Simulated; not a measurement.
# Si60B4 defect cell: levels of theory, part 3 of 4

Aim: for Si60B4 defect cell, compare levels of theory.

DFT LDA, scalar-relativistic, plane waves, PAW, and further levels as typed in the inputs. The steps go on from the part before.

## Step 4: Relaxing cell and atoms: PBEsol

Against the reference cell of the series, the lattice is replaced; atoms are rattled by 0.01 Å.

input.yaml reads:

```yaml
crystal:
  lattice:
    - [10.8672, 0.0, 0.0]
    - [0.0, 10.8672, 0.0]
    - [0.0, 0.0, 10.8672]
  atoms:
    - { symbol: B, position: [0.0004060176, 0.7496955332, 0.2522367962] }
    - { symbol: B, position: [-0.0002319752, 0.000100863, 0.5014561995] }
    - { symbol: B, position: [0.4991633241, -0.0005444242, 0.0001726325] }
    - { symbol: B, position: [0.3746964536, 0.3739024177, 0.6248114726] }
    - { symbol: Si, position: [-0.0003301945, 0.0005553147, -0.0015319388] }
    - { symbol: Si, position: [-0.0006443049, 0.2510595103, 0.2517091164] }
    - { symbol: Si, position: [0.2486094122, 0.0005933888, 0.2490976444] }
    - { symbol: Si, position: [0.2492115235, 0.2491976966, -0.0003887919] }
    - { symbol: Si, position: [0.1259169242, 0.1256555702, 0.1250544245] }
    - { symbol: Si, position: [0.1246656812, 0.3750030264, 0.3749025228] }
    - { symbol: Si, position: [0.3757297679, 0.1244188276, 0.3749942994] }
    - { symbol: Si, position: [0.3749069976, 0.374951866, 0.1252293301] }
    - { symbol: Si, position: [0.0001818869, 0.251228328, 0.749920057] }
    - { symbol: Si, position: [0.2514369224, -0.000281446, 0.7495603914] }
    - { symbol: Si, position: [0.2500926993, 0.2503270746, 0.5002480974] }
    - { symbol: Si, position: [0.126188865, 0.1260484237, 0.6254549842] }
    - { symbol: Si, position: [0.1246905033, 0.3749074147, 0.8763006092] }
    - { symbol: Si, position: [0.3752035981, 0.1237938263, 0.8743654619] }
    - { symbol: Si, position: [-0.0005314278, 0.5010602591, -9.86123e-05] }
    - { symbol: Si, position: [0.2520797508, 0.5006042214, 0.2501148473] }
    - { symbol: Si, position: [0.2495990652, 0.7508945996, -0.0002215024] }
    - { symbol: Si, position: [0.1242416414, 0.6255227959, 0.1250117402] }
    - { symbol: Si, position: [0.126094174, 0.8749322794, 0.3723685145] }
    - { symbol: Si, position: [0.3757263752, 0.6232721024, 0.3764159638] }
    - { symbol: Si, position: [0.3766760203, 0.8746070456, 0.123928241] }
    - { symbol: Si, position: [-0.0012855878, 0.500803017, 0.4998140108] }
    - { symbol: Si, position: [-0.000550611, 0.7497760051, 0.7519218517] }
    - { symbol: Si, position: [0.2503192352, 0.5006862181, 0.7507149105] }
    - { symbol: Si, position: [0.2509371514, 0.7509766558, 0.4993462286] }
    - { symbol: Si, position: [0.1248019841, 0.6242999482, 0.6243455874] }
    - { symbol: Si, position: [0.1260504157, 0.8745382844, 0.8749271649] }
    - { symbol: Si, position: [0.374362461, 0.6244539506, 0.8757253367] }
    - { symbol: Si, position: [0.3745901152, 0.8745563529, 0.6254541719] }
    - { symbol: Si, position: [0.5004605486, 0.2507291875, 0.2501571375] }
    - { symbol: Si, position: [0.7483862072, 0.000579999, 0.2504585627] }
    - { symbol: Si, position: [0.7509368905, 0.2492210794, 0.0023196478] }
    - { symbol: Si, position: [0.623865958, 0.1256689426, 0.125042288] }
    - { symbol: Si, position: [0.6245517404, 0.3757510052, 0.3747410279] }
    - { symbol: Si, position: [0.8728507603, 0.1239258701, 0.3754211371] }
    - { symbol: Si, position: [0.8770593765, 0.3736369449, 0.1249844069] }
    - { symbol: Si, position: [0.5013349653, 0.0005584422, 0.4996543536] }
    - { symbol: Si, position: [0.4986915447, 0.2483609842, 0.7493117769] }
    - { symbol: Si, position: [0.7496609895, -0.002069639, 0.7484414798] }
    - { symbol: Si, position: [0.7502794174, 0.2496236452, 0.4993054047] }
    - { symbol: Si, position: [0.6246250008, 0.1242522225, 0.6258535006] }
    - { symbol: Si, position: [0.6265090861, 0.3769081415, 0.8756531562] }
    - { symbol: Si, position: [0.87568753, 0.1263463408, 0.876599721] }
    - { symbol: Si, position: [0.8763482819, 0.3761155435, 0.6244159926] }
    - { symbol: Si, position: [0.4985279571, 0.5008071562, -8.63446e-05] }
    - { symbol: Si, position: [0.4999487715, 0.7491815548, 0.2488028642] }
    - { symbol: Si, position: [0.7512902741, 0.500427986, 0.2490199567] }
    - { symbol: Si, position: [0.7503592651, 0.7502812134, 0.000480206] }
    - { symbol: Si, position: [0.6270550563, 0.6249680671, 0.1238224904] }
    - { symbol: Si, position: [0.6250336265, 0.8744052225, 0.3755047923] }
    - { symbol: Si, position: [0.8751937412, 0.625318851, 0.3744781994] }
    - { symbol: Si, position: [0.8753806673, 0.8745304623, 0.1254759822] }
    - { symbol: Si, position: [0.499723015, 0.4989708421, 0.5004587416] }
    - { symbol: Si, position: [0.4993502523, 0.7513286597, 0.7504076085] }
    - { symbol: Si, position: [0.7504303824, 0.5000932575, 0.7499453843] }
    - { symbol: Si, position: [0.7478037602, 0.7511246416, 0.499251038] }
    - { symbol: Si, position: [0.6258799524, 0.6244124424, 0.624868295] }
    - { symbol: Si, position: [0.6247937005, 0.8740443764, 0.8748419933] }
    - { symbol: Si, position: [0.8754383339, 0.6246188731, 0.8738367902] }
    - { symbol: Si, position: [0.8744725269, 0.875229882, 0.6260556556] }
scf:
  occupations: { method: gaussian, width: 0.1 }
output:
  forces: true
  stress: false
  eigenvalues: true
hamiltonian:
  xc: pbesol
relax:
  f_tol: 0.01
  max_steps: 80
  cell: { stress_tol: 0.05, fix: [shape] }
kpoints:
  mp_grid: { grid: [2, 2, 2], shift: [0.5, 0.5, 0.5] }
```

On the command line:

```sh
$ dft run input.yaml --threads 8 --pin off --max-ram 20480MiB --backend cpu --events-out ev --progress --plain --runs-dir out
```

Standard output:

```text
Warning: RAYON_NUM_THREADS=8 ignored (pool sized by the plan → 8); use --threads N
[... 4 set-up lines as earlier in the session ...]
Functional definition: PBEsol
  exchange = pbesol_x
  correlation = pbesol_c
Crystal: 64 atoms, lattice volume = 1283.373 Å³
Basis set: ecut = 420 eV, 25173 PW (Γ), exchange–correlation on 150×150×150 points (8 copies of the dense FFT grid, shifted against one another)
Bands: 190, of which v1, the nominal top of the filled ones, is band 126 counted from 1 (125 counted from 0)
[... 2 set-up lines as earlier in the session ...]
k-points: 4 of 8 (time reversal used)
[... 9 set-up lines as earlier in the session ...]
Functional: x = pbesol(κ = 0.804, μ = 0.12345679012345678), c = pbesol(β = 0.046)
SCF iter   1: F=—  HF=-37891.323210 eV  |F-HF|=—  |Δ(HF+E_count)|=         —  Δρ=4.61e-3  dr2=6.10e-1  ethr=1.77e-3  ⟨swp⟩=7.2  Hψ=3970  notcnv=0  defer=32
preconditioner: auto → Resta (q_TF=auto, 2.080 Å⁻¹)  ε∞=5.6  [insulator: Δε(μ)=0.352 eV  Ē_g=7.687 eV  σ=0.100 eV  W_gap=0.99  n_scr=178 (ndim 8)  ℏωp=16.5 eV  f_vac=0.000  D(μ)=0.70/eV (n_scr^D=0)  ε∞_Penn≈5.6]
SCF iter   2: F=—  HF=-37891.230912 eV  |F-HF|=—  |Δ(HF+E_count)|=   9.23e-2  Δρ=2.38e-3  dr2=1.47e-1  ethr=2.42e-4  ⟨swp⟩=1.0  Hψ=876  notcnv=0  defer=53
SCF iter   3: F=—  HF=-37891.203273 eV  |F-HF|=—  |Δ(HF+E_count)|=   2.76e-2  Δρ=4.29e-4  dr2=4.95e-3  ethr=5.85e-5  ⟨swp⟩=2.5  Hψ=848  notcnv=0  defer=53
SCF iter   4: F=—  HF=-37891.203839 eV  |F-HF|=—  |Δ(HF+E_count)|=   5.66e-4  Δρ=1.21e-4  dr2=3.99e-4  ethr=1.96e-6  ⟨swp⟩=2.2  Hψ=1012  notcnv=0  defer=53
SCF iter   5: F=—  HF=-37891.203964 eV  |F-HF|=—  |Δ(HF+E_count)|=   1.25e-4  Δρ=3.62e-5  dr2=1.61e-5  ethr=1.59e-7  ⟨swp⟩=2.0  Hψ=908  notcnv=0  defer=53
SCF iter   6: F=—  HF=-37891.203094 eV  |F-HF|=—  |Δ(HF+E_count)|=   8.70e-4  Δρ=4.04e-6  dr2=3.37e-7  ethr=6.38e-9  ⟨swp⟩=2.0  Hψ=1095  notcnv=0  defer=53
SCF iter   7: F=-37891.203094 eV  HF=-37891.203094 eV  |F-HF|=9.75e-10  |Δ(HF+E_count)|=   2.63e-7  Δρ=7.90e-7  dr2=1.62e-8  ethr=3.97e-11  ⟨swp⟩=15.2  Hψ=4562  notcnv=0
SCF 1 converged in 7 iterations: F = -37891.203094 eV  dr2 = 1.62e-8
relax step   1: F+E_penalty+E_count = -37891.20309383 eV  Δ(F+E_penalty+E_count) = +0.000e0 eV  max|allowed force component| = 2.412e0 eV/Å  Δτ_max = 0.0000 Å  P = -3.308 GPa  Ω = 1283.373 Å³  fix = [alpha, beta, gamma, b/a, c/a]  reactions: b/a +0.015, c/a -0.002 GPa; alpha +0.148, beta -0.154, gamma +0.106 GPa/rad  (7 SCF iters, dr2 threshold 1.00e-7 eV, accepted)
[... 14 lines left out ...]
relax step   2: F+E_penalty+E_count = -37896.00684450 eV  Δ(F+E_penalty+E_count) = -4.804e0 eV  max|allowed force component| = 1.090e0 eV/Å  Δτ_max = 0.1949 Å  P = -1.159 GPa  Ω = 1233.679 Å³  energy of the carried Pulay correction = +9.810e-3 eV  fix = [alpha, beta, gamma, b/a, c/a]  reactions: b/a -0.020, c/a -0.022 GPa; alpha +0.072, beta -0.077, gamma +0.041 GPa/rad  (7 SCF iters, dr2 threshold 6.40e-6 eV, accepted)
[... 24 lines left out ...]
relax step   4: F+E_penalty+E_count = -37897.12965761 eV  Δ(F+E_penalty+E_count) = -2.592e-1 eV  max|allowed force component| = 1.521e-1 eV/Å  Δτ_max = 0.0661 Å  P = -0.022 GPa  Ω = 1210.980 Å³  energy of the carried Pulay correction = +1.442e-2 eV  fix = [alpha, beta, gamma, b/a, c/a]  reactions: b/a -0.014, c/a -0.029 GPa; alpha +0.051, beta -0.029, gamma +0.064 GPa/rad  (6 SCF iters, dr2 threshold 6.40e-6 eV, accepted)
[... 19 lines left out ...]
relax step   6: F+E_penalty+E_count = -37897.13598871 eV  Δ(F+E_penalty+E_count) = -2.505e-4 eV  max|allowed force component| = 3.440e-3 eV/Å  Δτ_max = 0.0036 Å  P = +0.000 GPa  Ω = 1210.386 Å³  energy of the carried Pulay correction = +1.454e-2 eV  fix = [alpha, beta, gamma, b/a, c/a]  reactions: b/a -0.018, c/a -0.027 GPa; alpha +0.051, beta -0.029, gamma +0.071 GPa/rad  (5 SCF iters, dr2 threshold 2.40e-8 eV, accepted)
[... 9 lines left out ...]
relax step   7: F+E_penalty+E_count = -37897.12507804 eV  Δ(F+E_penalty+E_count) = +1.091e-2 eV  max|allowed force component| = 3.300e-3 eV/Å  Δτ_max = 0.0000 Å  P = -0.016 GPa  Ω = 1210.386 Å³  fix = [alpha, beta, gamma, b/a, c/a]  reactions: b/a -0.018, c/a -0.027 GPa; alpha +0.051, beta -0.029, gamma +0.071 GPa/rad  stress off target by 1.63e-2 GPa on what of the cell is left free  SCF on the basis re-selected at this cell (its energy is not comparable with the rows above)  (5 SCF iters)
[... 1 line left out ...]
SCF converged after 5 iterations
Free energy (F): -37897.125078 eV
Harris-Foulkes:  -37897.125078 eV  (|F-HF|=5.82e-11)
Internal energy: -37897.124364 eV  (E = F + TS)
E sigma→0 (E₀):  -37897.124721 eV
Entropy (-TS):   -0.000714 eV (-0.011 meV/atom)
Fermi energy:    6.082194 eV
--- Per-component energies (eV) ---
  E_band       = 325.172179
  E_kinetic    = 2603.900383
  E_local      = -1698.558103  (includes V_loc(G=0)·N_el)
  E_nonlocal   = 1611.972810
  E_hartree    = 462.875262
  E_xc         = -3407.800580
  E_vxc        = -2960.766727  (∫ρ·V_xc dr)
  E_paw        = -30236.950106  (= ΣΔE_a)
  E_vpaw       = -157.127242  (= ΣTr[D̂ρ^β])
  E_aug_tail   = 0.000342  (compensation charges beyond the density's cutoff)
  E_ewald      = -7234.516854
  E_core_change = 1.952483  (= ΣΔE_core)
  E_smearing   = -0.000714  (= −TS)
  E_closure    = -0.000000  (closes the sum)
  Σ components = -37897.125078   (vs F -37897.125078, Δ=0.00e0)
--- Forces (eV/Å), atoms counted from 1 ---
  atom   1  B      0.00256378    -0.00145830    -0.00095331
  atom   2  B      0.00313163     0.00019718     0.00036902
  atom   3  B     -0.00001623     0.00048673    -0.00055207
  atom   4  B     -0.00042011     0.00012153     0.00007962
  atom   5  Si    -0.00019245    -0.00078880     0.00007837
  atom   6  Si    -0.00034160     0.00037271    -0.00004750
  atom   7  Si     0.00081987     0.00054170     0.00003870
  atom   8  Si     0.00036340    -0.00028763     0.00038872
  atom   9  Si     0.00057588    -0.00088865     0.00070282
  atom  10  Si    -0.00086389     0.00016046     0.00030116
  atom  11  Si    -0.00014563     0.00023782    -0.00023590
  atom  12  Si     0.00037366    -0.00018079    -0.00019959
  atom  13  Si     0.00041582     0.00038312    -0.00003102
  atom  14  Si    -0.00006113     0.00014859    -0.00006316
  atom  15  Si     0.00095378     0.00084663     0.00003283
  atom  16  Si    -0.00098194    -0.00044734    -0.00001900
  atom  17  Si    -0.00010680     0.00029824     0.00031822
  atom  18  Si     0.00051515    -0.00074960     0.00021599
  atom  19  Si     0.00066023    -0.00015259    -0.00091365
  atom  20  Si     0.00009226     0.00058294     0.00030384
  atom  21  Si     0.00004205    -0.00052450     0.00042030
  atom  22  Si    -0.00108941    -0.00003572    -0.00063679
  atom  23  Si    -0.00330046     0.00073673     0.00045082
  atom  24  Si    -0.00011788    -0.00001460     0.00006943
  atom  25  Si    -0.00003317     0.00007556     0.00003962
  atom  26  Si     0.00008204     0.00023871    -0.00080562
  atom  27  Si    -0.00059883    -0.00028600     0.00056532
  atom  28  Si     0.00024690     0.00048602    -0.00087455
  atom  29  Si     0.00078726    -0.00006182     0.00052767
  atom  30  Si    -0.00010248     0.00042658    -0.00024572
  atom  31  Si     0.00002903     0.00012817     0.00006920
  atom  32  Si    -0.00047899     0.00064512     0.00031379
  atom  33  Si    -0.00061029    -0.00058831     0.00120934
  atom  34  Si    -0.00006401    -0.00006847     0.00082113
  atom  35  Si     0.00060957     0.00063518    -0.00041203
  atom  36  Si     0.00005721     0.00010468    -0.00011758
  atom  37  Si    -0.00059771     0.00021381     0.00041644
  atom  38  Si     0.00028402     0.00041179    -0.00006441
  atom  39  Si    -0.00085726     0.00065734     0.00000148
  atom  40  Si    -0.00029528    -0.00051321     0.00047356
  atom  41  Si     0.00075109     0.00097842    -0.00069685
  atom  42  Si     0.00035783     0.00021945     0.00015479
  atom  43  Si    -0.00001404    -0.00015326    -0.00017437
  atom  44  Si    -0.00076675     0.00030542    -0.00094385
  atom  45  Si     0.00009565    -0.00080644     0.00048637
  atom  46  Si    -0.00025648    -0.00067457     0.00089699
  atom  47  Si     0.00012364    -0.00041041    -0.00049123
  atom  48  Si     0.00068516    -0.00033959     0.00029417
  atom  49  Si     0.00003790    -0.00049427    -0.00036820
  atom  50  Si    -0.00000968    -0.00041471    -0.00020025
  atom  51  Si     0.00006235    -0.00105317     0.00028570
  atom  52  Si     0.00084672    -0.00001427    -0.00088373
  atom  53  Si    -0.00073960     0.00044874     0.00038177
  atom  54  Si    -0.00026268     0.00059349     0.00012329
  atom  55  Si     0.00003208    -0.00031197     0.00011064
  atom  56  Si    -0.00048413    -0.00018735    -0.00013381
  atom  57  Si    -0.00045779     0.00029147     0.00012728
  atom  58  Si    -0.00045262    -0.00005946    -0.00119399
  atom  59  Si     0.00014316    -0.00024737    -0.00052064
  atom  60  Si    -0.00072106    -0.00114694     0.00114077
  atom  61  Si     0.00053735     0.00100172    -0.00056347
  atom  62  Si    -0.00041985     0.00024791     0.00021685
  atom  63  Si     0.00038494     0.00042303     0.00013010
  atom  64  Si    -0.00080085    -0.00028782    -0.00021431
  max |Σ_I F_I| component: 9.40e-7 eV/Å
--- Stress (GPa, compression-positive) ---
        0.028954      -0.071253       0.028978
       -0.071253      -0.034194      -0.050916
        0.028978      -0.050916      -0.043593
  P = ⅓ Tr σ = -0.0163 GPa (-0.163 kbar)
--- Band table (eV) ---
[... 4 lines left out ...]
--- Relaxed structure (6 steps of the walk, 6 accepted, 1 SCFs on fresh bases) ---
  F+E_penalty+E_count = -37897.12507804 eV   max|allowed force component| = 3.300e-3 eV/Å   (the final SCF, on the basis selected at the relaxed cell)
  cell:  # Å, volume = 1210.3856 Å³
    - [10.657154211065356, 4.113187556519861e-113, 1.1050169655933476e-113]
    - [4.113187556519861e-113, 10.657154211065356, -1.9290061725408101e-112]
    - [1.1050169655933476e-113, -1.9290061725408101e-112, 10.657154211065356]
  atoms:
    - { symbol: B, position: [0.0011002873018643633, 0.7557840061153595, 0.255199258571248] }
    - { symbol: B, position: [0.003019689116036592, -0.0033574322888039712, 0.49519822410196873] }
    - { symbol: B, position: [0.4996626776011043, 0.0018330409390663474, -0.0023470376521961466] }
    - { symbol: B, position: [0.3733117137382104, 0.37001881668700837, 0.6264544596332557] }
    - { symbol: Si, position: [-0.0020369161875734444, -0.0043550212527364565, 0.0045458372797042845] }
    - { symbol: Si, position: [-0.0002215512438860571, 0.246196367951769, 0.25595243229136827] }
    - { symbol: Si, position: [0.24772958631129313, -0.0067708349456273185, 0.25273931019556517] }
    - { symbol: Si, position: [0.25427376241070226, 0.24582559493993253, -0.0035637274049290565] }
    - { symbol: Si, position: [0.12679210460806511, 0.12432429515855871, 0.12602560190178136] }
    - { symbol: Si, position: [0.129664759895474, 0.37272492465077417, 0.37965235634067807] }
    - { symbol: Si, position: [0.36996060355118715, 0.12773928456249675, 0.37715199906224456] }
    - { symbol: Si, position: [0.3726021594129872, 0.37626040829508994, 0.1261587090235333] }
    - { symbol: Si, position: [0.003983071812741971, 0.24498134212466366, 0.7449755540495403] }
    - { symbol: Si, position: [0.24972602247704773, 0.005618634382166073, 0.7494567101288371] }
    - { symbol: Si, position: [0.2598045279083479, 0.2589261045146423, 0.516787095404482] }
    - { symbol: Si, position: [0.11582541760715993, 0.1112936985401007, 0.6066245978321338] }
    - { symbol: Si, position: [0.12915131336133465, 0.3757725673413582, 0.8716871613106] }
    - { symbol: Si, position: [0.39025538521997916, 0.11418217165164146, 0.8832134490478596] }
    - { symbol: Si, position: [0.003976953309909017, 0.5053473383500585, 0.003934669245778542] }
    - { symbol: Si, position: [0.24465650156164537, 0.5053660810733867, 0.2493612436188565] }
    - { symbol: Si, position: [0.25045055892323687, 0.7510382676238094, 0.0054216270158837674] }
    - { symbol: Si, position: [0.11116355514138425, 0.6453048159149952, 0.14238292968788482] }
    - { symbol: Si, position: [0.09888468493655146, 0.8758787660698198, 0.37342046557074327] }
    - { symbol: Si, position: [0.3752233961924007, 0.623319718551642, 0.37916665406914923] }
    - { symbol: Si, position: [0.3871511266471669, 0.8908889093496203, 0.11075557643634072] }
    - { symbol: Si, position: [-0.0007006032659557444, 0.5048709066911029, 0.49548289228512865] }
    - { symbol: Si, position: [0.0004046797240500308, 0.7525388029987955, 0.7445844746867033] }
    - { symbol: Si, position: [0.26490485203205266, 0.4840452690727905, 0.7356239076742627] }
    - { symbol: Si, position: [0.24214747537799405, 0.7547458065840277, 0.49394794354057386] }
    - { symbol: Si, position: [0.1305705720565467, 0.6211171692809829, 0.6263048221665849] }
    - { symbol: Si, position: [0.12659861711750361, 0.8751860035719622, 0.8746588971324925] }
    - { symbol: Si, position: [0.3703111663122371, 0.6222294209650966, 0.8723516393055624] }
    - { symbol: Si, position: [0.3722987144866458, 0.8739061232262595, 0.6247280454685357] }
    - { symbol: Si, position: [0.5020566550312998, 0.2456370024270128, 0.2467494497156285] }
    - { symbol: Si, position: [0.7534852545028022, 0.00020346629162131525, 0.24722895988907131] }
    - { symbol: Si, position: [0.7444367970417901, 0.24634539939218272, 0.0005686881231070623] }
    - { symbol: Si, position: [0.6128815517637113, 0.1084850624463337, 0.11165175510840505] }
    - { symbol: Si, position: [0.6236655032554584, 0.37467343989606705, 0.37803926844288954] }
    - { symbol: Si, position: [0.8883992572482655, 0.10787899208103471, 0.3872733509394004] }
    - { symbol: Si, position: [0.8738705976902864, 0.37321060454999677, 0.1264437476526336] }
    - { symbol: Si, position: [0.5000123509865988, 0.0010540331059138662, 0.49993186469919376] }
    - { symbol: Si, position: [0.4829620512464987, 0.25926666418714406, 0.7396358427258057] }
    - { symbol: Si, position: [0.7490886166426791, -0.00303570065691645, 0.7488137060627768] }
    - { symbol: Si, position: [0.7539573278742185, 0.24455874300999234, 0.4973068035091762] }
    - { symbol: Si, position: [0.6224125947373415, 0.12934378597365453, 0.6283801362366033] }
    - { symbol: Si, position: [0.6204702421418502, 0.37148048522887717, 0.8703553171813785] }
    - { symbol: Si, position: [0.8748627753378422, 0.12359643705676295, 0.8751954348590777] }
    - { symbol: Si, position: [0.8758622622379829, 0.37566120184673213, 0.623036274633918] }
    - { symbol: Si, position: [0.5001624881615604, 0.5004548494872806, -0.000815541533663053] }
    - { symbol: Si, position: [0.49650603626663525, 0.7528304248769789, 0.24733215986025722] }
    - { symbol: Si, position: [0.7530536811630556, 0.5041770916234778, 0.25505729286824375] }
    - { symbol: Si, position: [0.7507152181762903, 0.7578983211145455, 0.0030873141887424204] }
    - { symbol: Si, position: [0.6265926404606413, 0.6262339574700606, 0.125444579735585] }
    - { symbol: Si, position: [0.6270607948116831, 0.874755181776605, 0.3738447050811629] }
    - { symbol: Si, position: [0.8898386675531805, 0.641812345692773, 0.36099880957253616] }
    - { symbol: Si, position: [0.888486504161918, 0.8610277692022662, 0.1418634724982697] }
    - { symbol: Si, position: [0.48503220582218354, 0.4834893319185039, 0.5151677681270552] }
    - { symbol: Si, position: [0.5021499596592593, 0.7532811532884169, 0.7551713852092452] }
    - { symbol: Si, position: [0.749330210815818, 0.5003548923530206, 0.7504345282686693] }
    - { symbol: Si, position: [0.7560566376773487, 0.7502392662739492, 0.4989618441949995] }
    - { symbol: Si, position: [0.6223032453444551, 0.6239534985524845, 0.6227152612254133] }
    - { symbol: Si, position: [0.6138567570574118, 0.8902777203986192, 0.889618221775369] }
    - { symbol: Si, position: [0.8740708842304509, 0.6292630647669378, 0.8751979546500082] }
    - { symbol: Si, position: [0.8886478105440382, 0.8897592904758603, 0.6101568752768852] }
```

It took 2 min on 8 threads of Intel Xeon Platinum 8375C at 2.90GHz (Ice Lake), shared host; peak memory 4.4 GiB.

Relaxation path:

```
step  energy from step 1 (eV/cell)  largest force component (eV/Å)  pressure (GPa)  volume (Å³)
   1                        0.0000                          2.4121           -3.31      1283.37
   2                       -4.8038                          1.0904           -1.16      1233.68
   3                       -5.6674                          0.5720            0.64      1201.26
   4                       -5.9266                          0.1521           -0.02      1210.98
   5                       -5.9326                          0.0196            0.00      1210.41
   6                       -5.9329                          0.0034            0.00      1210.39
   7                       -5.9220                          0.0033           -0.02      1210.39
```

Step 1 is the start. Step 7 repeats the geometry before it on a plane-wave basis chosen anew for that cell, so its energy need not be comparable with the rows above.

|  | before | after | change |
| --- | --- | --- | --- |
| a (Å) | 10.867 | 10.657 | -1.9 % |
| b (Å) | 10.867 | 10.657 | -1.9 % |
| c (Å) | 10.867 | 10.657 | -1.9 % |
| volume (Å³/atom) | 20.05 | 18.91 | -5.7 % |
| shortest distance (Å) | 2.320 | 2.038 | -12.2 % |
| space group (0.01 Å) | P1 | P1 | same |

(Part 3 of 4 ends here.)
